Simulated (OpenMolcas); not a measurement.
# Er³⁺ among point charges: CASSCF levels and susceptibility

How does a field of 12 point charges split the states of Er³⁺, and what χT follows?

The numbers are computed with OpenMolcas 26.06 (state-averaged CASSCF, spin-orbit coupling by RASSI with atomic mean-field integrals), except any that are marked as measured or tabulated.

### 1 What is computed

| Item | Value |
| --- | --- |
| Species | Er³⁺ (erbium, Z = 68, 65 electrons) |
| Basis | ANO-RCC-VTZP [8s7p5d3f2g1h], 104 functions |
| Scalar Hamiltonian | DKH2, point nucleus |
| Inactive shells | 1s 2s 2p 3s 3p 3d 4s 4p 4d 5s 5p |
| Active space | 11 electrons in 7 orbitals (4f) |
| Some configurations of this space | 4f11 |
| Orbitals | optimised for the highest spin of each parity, averaged over all roots |

Outer shells as boxes (Hund's rule):

4f11
```
4f [↑↓][↑↓][↑↓][↑↓][↑ ][↑ ][↑ ]
```

The ion sits among 12 point charges of -0.5 e arranged as a cuboctahedron (Oh), 2.6 Å from the ion.

Each step is its own input file, run in one work folder so that later steps find the files of earlier ones. Labels, J, g values, rates, χT and fits are worked out afterwards by a script from the matrices that RASSI stores. The input lists half of the charges; inversion (Group=XYZ) makes the rest.

### 2 Basis and integrals

Contents of a.inp:

```
&GATEWAY
Coord
1

Er 0.0 0.0 0.0
Basis=ANO-RCC-VTZP
Group=XYZ
NoMove
AngMom=0.0 0.0 0.0
AMFI
XField
6 Angstrom 0
1.838478 1.838478 0.000000 -0.500000
1.838478 -1.838478 0.000000 -0.500000
0.000000 1.838478 1.838478 -0.500000
0.000000 1.838478 -1.838478 -0.500000
1.838478 0.000000 1.838478 -0.500000
1.838478 0.000000 -1.838478 -0.500000
&SEWARD
```

Command:

```sh
$ OMP_NUM_THREADS=1 MOLCAS_MEM=2252 MOLCAS_PROJECT=a pymolcas a.inp > a.log
```

The program printed:

```text
Basis set label: ER.ANO-RCC...8S7P5D3F2G1H.

      Electronic valence basis set:
      ------------------
      Associated Effective Charge  68.000000 au
      Associated Actual Charge     68.000000 au
      Nuclear Model: Point charge

      Shell  nPrim  nBasis  Cartesian Spherical Contaminant
         s      25       8        X
         p      22       7        X
         d      15       5                 X
         f      11       3                 X
         g       4       2                 X
         h       2       1                 X
                  Relativistic Douglas-Kroll-Hess integrals:
                    - DKH order of Hamiltonian: 2
                    - DKH order of Properties : 0
                  Atomic mean-field integrals
```

### 3 CASSCF: quartets of odd parity, 35 roots

Contents of a.inp:

```
&RASSCF
FileOrb=start.orb
Symmetry=2
Spin=4
nActEl=11 0 0
Inactive=15 12
Ras2=0 7
CIRoot=35 35 1
SDav=35
CIMx=300
Iter=120 100
PrWF=0.3
OrbListing=Nothing
MaxOrb=0
>>> COPY $Project.JobIph JOB001
```

Command:

```sh
$ OMP_NUM_THREADS=1 MOLCAS_MEM=2252 MOLCAS_PROJECT=a pymolcas a.inp > a.log
```

start.orb holds the contracted functions of the basis, ordered by shell, or the orbitals of the step before.

The program printed, shortened:

```text
[...]
      Number of active orbitals                  7
[...]
      Spin quantum number                      1.5
[...]
      Active orbitals                            0   7
[...]
      Number of CSFs                            35
      Number of root(s) required                35
[...]
      Convergence after 11 iterations
[...]
      Natural orbitals and occupation numbers for root  1
      sym 2:   1.834436   2.000000   1.165564   1.834436   1.165564   1.165564   1.834436
      Natural orbitals and occupation numbers for root  2
      sym 2:   1.662133   1.396841   1.947000   1.875306   1.616494   1.140807   1.361419
      Natural orbitals and occupation numbers for root  3
      sym 2:   1.529729   1.811827   1.201508   1.609759   1.482454   1.402588   1.962135
::    RASSCF root number  1 Total energy: -13076.62333778
::    RASSCF root number  2 Total energy: -13076.62327988
::    RASSCF root number  3 Total energy: -13076.62327988
[...]
::    RASSCF root number 27 Total energy: -13076.49210887
::    RASSCF root number 28 Total energy: -13076.49210887
::    RASSCF root number 29 Total energy: -13076.49210887
::    RASSCF root number 30 Total energy: -13076.49199368
```

### 4 Reference wave functions, doublets of odd parity, 112 roots

Contents of a.inp:

```
&RASSCF
FileOrb=start.orb
Symmetry=2
Spin=2
nActEl=11 0 0
Inactive=15 12
Ras2=0 7
CIRoot=112 112 1
SDav=112
CIMx=300
Iter=120 100
PrWF=0.3
OrbListing=Nothing
MaxOrb=0
CIOnly
>>> COPY $Project.JobIph JOB002
```

Command:

```sh
$ OMP_NUM_THREADS=1 MOLCAS_MEM=2252 MOLCAS_PROJECT=a pymolcas a.inp > a.log
```

The program printed, shortened:

```text
[...]
      Number of active orbitals                  7
[...]
      Spin quantum number                      0.5
[...]
      Active orbitals                            0   7
[...]
      Number of CSFs                           112
      Number of root(s) required               112
[...]
      Natural orbitals and occupation numbers for root  1
      sym 2:   1.598050   1.593653   1.587374   1.569692   1.529003   1.576478   1.545749
      Natural orbitals and occupation numbers for root  2
      sym 2:   1.576914   1.598288   1.546032   1.528962   1.593567   1.587173   1.569064
      Natural orbitals and occupation numbers for root  3
      sym 2:   1.529921   1.595451   1.543035   1.592780   1.574519   1.573302   1.590994
::    RASSCF root number  1 Total energy: -13076.54117625
::    RASSCF root number  2 Total energy: -13076.54117625
::    RASSCF root number  3 Total energy: -13076.54117625
[...]
::    RASSCF root number 27 Total energy: -13076.49941226
::    RASSCF root number 28 Total energy: -13076.49939413
::    RASSCF root number 29 Total energy: -13076.49939413
::    RASSCF root number 30 Total energy: -13076.49939413
```

CIOnly: the orbitals of an earlier block are kept, and only the CI is solved.

### 5 RASSI: spin-orbit coupling between the states

Contents of a.inp:

```
&RASSI
NrOfJobIphs=2 30 56
1 2 3 4 5 6 7 8 9 10 11 12 13 14 15 16 17 18 19 20 21 22 23 24 25 26 27
28 29 30
1 2 3 4 5 6 7 8 9 10 11 12 13 14 15 16 17 18 19 20 21 22 23 24 25 26 27
28 29 30 31 32 33 34 35 36 37 38 39 40 41 42 43 44 45 46 47 48 49 50 51
52 53 54 55 56
IphNames
JOB001
JOB002
EJob
SpinOrbit
DIPRint=1.0
SOCoupling=1000.0
Subsets=2
Property=9
'ANGMOM' 1 'ANGMOM' 2 'ANGMOM' 3 'MLTPL  1' 1 'MLTPL  1' 2 'MLTPL  1' 3
'AMFI' 1 'AMFI' 2 'AMFI' 3
SOProperty=3
'ANGMOM' 1 'ANGMOM' 2 'ANGMOM' 3
```

The program printed:

```text
SPIN-FREE ENERGIES:
  (Shifted by EMIN (a.u.) =     -13076.6233377758)

 SF State       Relative EMIN(au)   Rel lowest level(eV)    D:o, cm**(-1)      L_eff

     1             0.0000000000        0.0000000000              0.0000         6.0
     2             0.0000578955        0.0015754181             12.7066         6.0
     3             0.0000578955        0.0015754181             12.7066         6.0
     4             0.0000578955        0.0015754181             12.7066         6.0
     5             0.0001117732        0.0030415028             24.5314         6.0
     6             0.0001117732        0.0030415028             24.5314         6.0
     7             0.0001742229        0.0047408478             38.2375         6.0
     8             0.0001742229        0.0047408478             38.2375         6.0
     9             0.0001742229        0.0047408478             38.2375         6.0
    10             0.0001830084        0.0049799120             40.1657         6.0
    11             0.0002180626        0.0059337857             47.8592         6.0
    12             0.0002180626        0.0059337857             47.8592         6.0
    13             0.0002180626        0.0059337857             47.8592         6.0
    31             0.0821615217        2.2357289022          18032.3697         5.0
    32             0.0821615217        2.2357289022          18032.3697         5.0
    33             0.0821615217        2.2357289022          18032.3697         5.0
    34             0.0821664472        2.2358629315          18033.4507         5.0
    35             0.0821664472        2.2358629315          18033.4507         5.0
    36             0.0821664472        2.2358629315          18033.4507         5.0
    37             0.0821672193        2.2358839404          18033.6202         5.0
    38             0.0821672193        2.2358839404          18033.6202         5.0
    39             0.0821842978        2.2363486696          18037.3685         5.0
    40             0.0821842978        2.2363486696          18037.3685         5.0
    41             0.0821842978        2.2363486696          18037.3685         5.0
    14             0.0834642294        2.2711773834          18318.2810         3.0
    15             0.0834642294        2.2711773834          18318.2810         3.0
    16             0.0834642294        2.2711773834          18318.2810         3.0
    17             0.0835238425        2.2727995379          18331.3645         0.0
    18             0.0835629252        2.2738630332          18339.9422         3.0
    19             0.0835629252        2.2738630332          18339.9422         3.0
    20             0.0835629252        2.2738630332          18339.9422         3.0
    21             0.0835878875        2.2745422932          18345.4208         3.0
    42             0.1093413387        2.9753293992          23997.6500         4.0
    43             0.1093413387        2.9753293992          23997.6500         4.0
    44             0.1093413387        2.9753293992          23997.6500         4.0
    45             0.1093696085        2.9760986609          24003.8545         4.0
    46             0.1093696085        2.9760986609          24003.8545         4.0
    47             0.1093760274        2.9762733275          24005.2633         4.0
    48             0.1093760274        2.9762733275          24005.2633         4.0
    49             0.1093760274        2.9762733275          24005.2633         4.0
Eigenvalues of complex Hamiltonian:
   -----------------------------------
  (Shifted by EMIN (a.u.) =     -13076.6233377758)

 SO State       Relative EMIN(au)   Rel lowest level(eV)    D:o, cm**(-1)     J-value

     1            -0.0365140566        0.0000000000              0.0000         6.8
     2            -0.0365140566        0.0000000000              0.0000         6.9
     3            -0.0365140565        0.0000000002              0.0000         5.1
     4            -0.0365140565        0.0000000002              0.0000         5.1
     5            -0.0364768773        0.0010116990              8.1599         6.0
     6            -0.0364768773        0.0010116990              8.1599         6.0
     7            -0.0364142554        0.0027157280             21.9038         5.9
     8            -0.0364142554        0.0027157281             21.9038         6.1
     9            -0.0364142554        0.0027157280             21.9038         5.9
    10            -0.0364142554        0.0027157281             21.9038         6.1
    11            -0.0363886359        0.0034128708             27.5267         5.2
    12            -0.0363886359        0.0034128712             27.5267         6.8
    13            -0.0363886359        0.0034128712             27.5267         6.8
    14            -0.0363886359        0.0034128708             27.5267         5.2
    15            -0.0363686061        0.0039579090             31.9227         6.0
    16            -0.0363686061        0.0039579090             31.9227         6.0
    17            -0.0065679086        0.8148761984           6572.4198         5.2
    18            -0.0065679086        0.8148761984           6572.4198         5.2
    19            -0.0065544808        0.8152415872           6575.3668         5.7
    20            -0.0065544808        0.8152415874           6575.3668         4.7
    21            -0.0065544808        0.8152415874           6575.3668         4.7
    22            -0.0065544808        0.8152415872           6575.3668         5.7
    23            -0.0065000939        0.8167215306           6587.3034         5.4
    24            -0.0065000939        0.8167215306           6587.3034         5.4
    25            -0.0065000939        0.8167215308           6587.3034         5.0
    26            -0.0065000939        0.8167215308           6587.3034         5.0
    27            -0.0064948157        0.8168651583           6588.4618         5.2
    28            -0.0064948157        0.8168651583           6588.4618         5.2
    29            -0.0064905297        0.8169817870           6589.4025         5.2
    30            -0.0064905297        0.8169817870           6589.4025         5.2
    31             0.0119876390        1.3197983712          10644.8918         4.4
    32             0.0119876390        1.3197983712          10644.8918         4.4
    33             0.0119936459        1.3199618284          10646.2101         4.2
    34             0.0119936459        1.3199618283          10646.2101         4.6
    35             0.0119936459        1.3199618284          10646.2101         4.2
    36             0.0119936459        1.3199618283          10646.2101         4.6
    37             0.0120289557        1.3209226548          10653.9597         3.7
    38             0.0120289557        1.3209226548          10653.9597         3.7
    39             0.0120289557        1.3209226550          10653.9597         5.0
    40             0.0120289557        1.3209226550          10653.9597         5.0
    41             0.0120320320        1.3210063674          10654.6349         4.4
Weights of the five most important spin-orbit-free states for each spin-orbit state.

 SO State  Total energy (au)           Spin-free states, spin, and weights
 -------------------------------------------------------------------------------------------------------
    1        -0.036514       1 1.5  0.2909    2 1.5  0.2528    3 1.5  0.1273    4 1.5  0.0952    5 1.5  0.0818
    2        -0.036514       1 1.5  0.2909    2 1.5  0.2467    3 1.5  0.1359    4 1.5  0.0926    5 1.5  0.0818
    3        -0.036514       1 1.5  0.2909    4 1.5  0.2216    3 1.5  0.1895    5 1.5  0.0818    6 1.5  0.0818
    4        -0.036514       1 1.5  0.2909    4 1.5  0.2242    3 1.5  0.1810    5 1.5  0.0818    6 1.5  0.0818
    5        -0.036477       6 1.5  0.2481    5 1.5  0.2481    4 1.5  0.1418    3 1.5  0.1418    2 1.5  0.1418
    6        -0.036477       6 1.5  0.2481    5 1.5  0.2481    4 1.5  0.1418    3 1.5  0.1418    2 1.5  0.1418
    7        -0.036414       8 1.5  0.1535    7 1.5  0.1367    9 1.5  0.1330    4 1.5  0.1060   13 1.5  0.0902
    8        -0.036414       9 1.5  0.1489    7 1.5  0.1456    8 1.5  0.1288    2 1.5  0.1033   11 1.5  0.0953
    9        -0.036414       8 1.5  0.1534    7 1.5  0.1366    9 1.5  0.1333    4 1.5  0.1059   13 1.5  0.0902
   10        -0.036414       9 1.5  0.1492    7 1.5  0.1454    8 1.5  0.1287    2 1.5  0.1034   11 1.5  0.0947
   11        -0.036389      10 1.5  0.2306    7 1.5  0.1733    8 1.5  0.1593   12 1.5  0.1354   11 1.5  0.1168
   12        -0.036389      10 1.5  0.2306    9 1.5  0.2028   13 1.5  0.1666    8 1.5  0.1003    7 1.5  0.0863
```

Time for these steps: 28 s (1 thread of Arm Neoverse V1, shared host).

States without spin-orbit coupling:

| state | degeneracy | E (cm-1) | free-ion L (%) |
| --- | --- | --- | --- |
| 4A2 | 1 | 0 | I (100) |
| 4T2 | 3 | 13 | I (100) |
| 4E | 2 | 25 | I (100) |
| 4T1 | 3 | 38 | I (100) |
| 4A1 | 1 | 40 | I (100) |
| 4T2 | 3 | 48 | I (100) |
| 2T1 | 3 | 18032 | H (100) |
| doublet | 5 | 18034 | H (100) |
| 2T1 | 3 | 18037 | H (100) |
| 4T1 | 3 | 18318 | F (100) |
| 4A1 | 1 | 18331 | S (100) |
| 4T2 | 3 | 18340 | F (100) |
| 4A2 | 1 | 18345 | F (100) |
| 2T2 | 3 | 23998 | G (100) |
| 2E | 2 | 24004 | G (100) |
| 2T1 | 3 | 24005 | G (100) |
| 2A1 | 1 | 24007 | G (100) |
| 2T1 | 3 | 27182 | K (100) |
| 2T2 | 3 | 27183 | K (100) |
| 2A2 | 1 | 27199 | K (100) |
| 2T2 | 3 | 27202 | K (100) |
| 2E | 2 | 27205 | K (100) |
| 2T1 | 3 | 27209 | K (100) |
| 4T2 | 3 | 28770 | G (100) |

With spin-orbit coupling:

| E (cm-1) | Degeneracy | Label | 2S+1 | J | abs mJ (%) | g |
| --- | --- | --- | --- | --- | --- | --- |
| 0.0 | 4 | Γ8 | 4 | 7.50 | 15/2 (30) |  |
| 8.2 | 2 | Γ6 | 4 | 7.50 | 1/2 (52) | 5.99 5.99 5.99 |
| 21.9 | 4 | Γ8 | 4 | 7.50 | 9/2 (39) |  |
| 27.5 | 4 | Γ8 | 4 | 7.50 | 11/2 (44) |  |
| 31.9 | 2 | Γ7 | 4 | 7.50 | 13/2 (40) | 6.78 6.78 6.78 |
| 6572 | 2 | Γ7 | 4 | 6.50 | 3/2 (35) | 5.23 5.23 5.23 |
| 6575 | 4 | Γ8 | 4 | 6.50 | 1/2 (39) |  |
| 6587 | 4 | Γ8 | 4 | 6.50 | 7/2 (30) |  |
| 6588 | 2 | Γ7 | 4 | 6.50 | 11/2 (45) | 4.49 4.49 4.49 |
| 6589 | 2 | Γ6 | 4 | 6.50 | 9/2 (69) | 5.53 5.53 5.53 |
| 10645 | 2 | Γ7 | 4 | 5.50 | 3/2 (46) | 3.60 3.60 3.60 |
| 10646 | 4 | Γ8 | 4 | 5.50 | 1/2 (44) |  |
| 10654 | 4 | Γ8 | 4 | 5.50 | 9/2 (42) |  |
| 10655 | 2 | Γ6 | 4 | 5.50 | 7/2 (73) | 3.59 3.59 3.59 |
| 13411 | 4 | Γ8 | 4 | 4.50 | 9/2 (31) |  |
| 13424 | 2 | Γ6 | 4 | 4.50 | 1/2 (58) | 2.89 2.89 2.89 |
| 13430 | 4 | Γ8 | 4 | 4.50 | 7/2 (48) |  |
| 19111 | 2 | Γ6 | 4 | 4.50 | 1/2 (58) | 4.46 4.46 4.46 |
| 19116 | 4 | Γ8 | 4 | 4.50 | 3/2 (41) |  |
| 19123 | 4 | Γ8 | 4 | 4.50 | 7/2 (44) |  |
| 22884 | 2 | Γ6 | 2 | 5.50 | 7/2 (73) | 4.03 4.03 4.03 |
| 22886 | 4 | Γ8 | 2 | 5.50 | 5/2 (38) |  |
| 22887 | 2 | Γ7 | 2 | 5.50 | 3/2 (46) | 4.03 4.03 4.03 |
| 22892 | 4 | Γ8 | 2 | 5.50 | 1/2 (40) |  |

The table of states holds 24 of 36 computed; the rest, higher up, is left out. Principal g values are given for doublets only; a zero marks a field direction without first-order Zeeman splitting.

Powder χT (cm³ K/mol): 8.65 at 2 K, 9.70 at 5 K, 10.52 at 10 K, 11.11 at 20 K, 11.38 at 50 K, 11.42 at 100 K, 11.43 at 150 K, 11.44 at 200 K, 11.44 at 250 K, 11.44 at 300 K.

Stevens parameters of the J = 15/2 multiplet, 32 cm⁻¹ wide (cm⁻¹): B40 = -6.209e-04, B44 = -3.105e-03, B60 = -3.142e-06, B64 = 6.598e-05.

Orbitals of the lowest block (energies include the constant potential of the surroundings):

| shell | space | energy (hartree) | mean occupation | ⟨r²⟩ (bohr²) |
| --- | --- | --- | --- | --- |
| 1s | inactive | -2119.9189 | 2.000 | 0.000535 |
| 2s | inactive | -361.0517 | 2.000 | 0.00875 |
| 2p | inactive | -320.1000 | 6.000 | 0.00712 |
| 3s | inactive | -82.9521 | 2.000 | 0.0577 |
| 3p | inactive | -70.1678 | 6.000 | 0.0580 |
| 3d | inactive | -53.7031 | 10.000 | 0.0487 |
| 4s | inactive | -17.3607 | 2.000 | 0.292 |
| 4p | inactive | -13.0380 | 6.000 | 0.329 |
| 4d | inactive | -7.0360 | 10.000 | 0.396 |
| 4f | RAS2 |  | 11.000 | 0.710 |
| 5s | inactive | -2.2134 | 2.000 | 1.77 |
| 5p | inactive | -1.0620 | 6.000 | 2.37 |

### 6 What came out

```
                                            quantity                            value
                                              method                           CASSCF
                              spin-free ground state  4A2, 1-fold in its orbital part
first state of the same spin within the active space                 4T2 at 12.7 cm⁻¹
                                        lowest level                        4-fold Γ8
                                          next level                         8.2 cm⁻¹
                                         χT at 300 K                  11.44 cm³ K/mol
                           effective moment at 300 K                          9.57 μB
```

**Reading.** The spin-free ground state (4A2) comes to 100 % from free-ion I terms and keeps the highest spin of the shell. The doublets rest on orbitals optimised for another spin in at least one step, which raises them against the optimised states. Not all states of the active space went into the spin-orbit step. High states of lower spin are left out of the spin-orbit mixing, and CASSCF puts spin-flip levels too high. Point charges carry no covalency, so the field is a model and not that of real ligands.
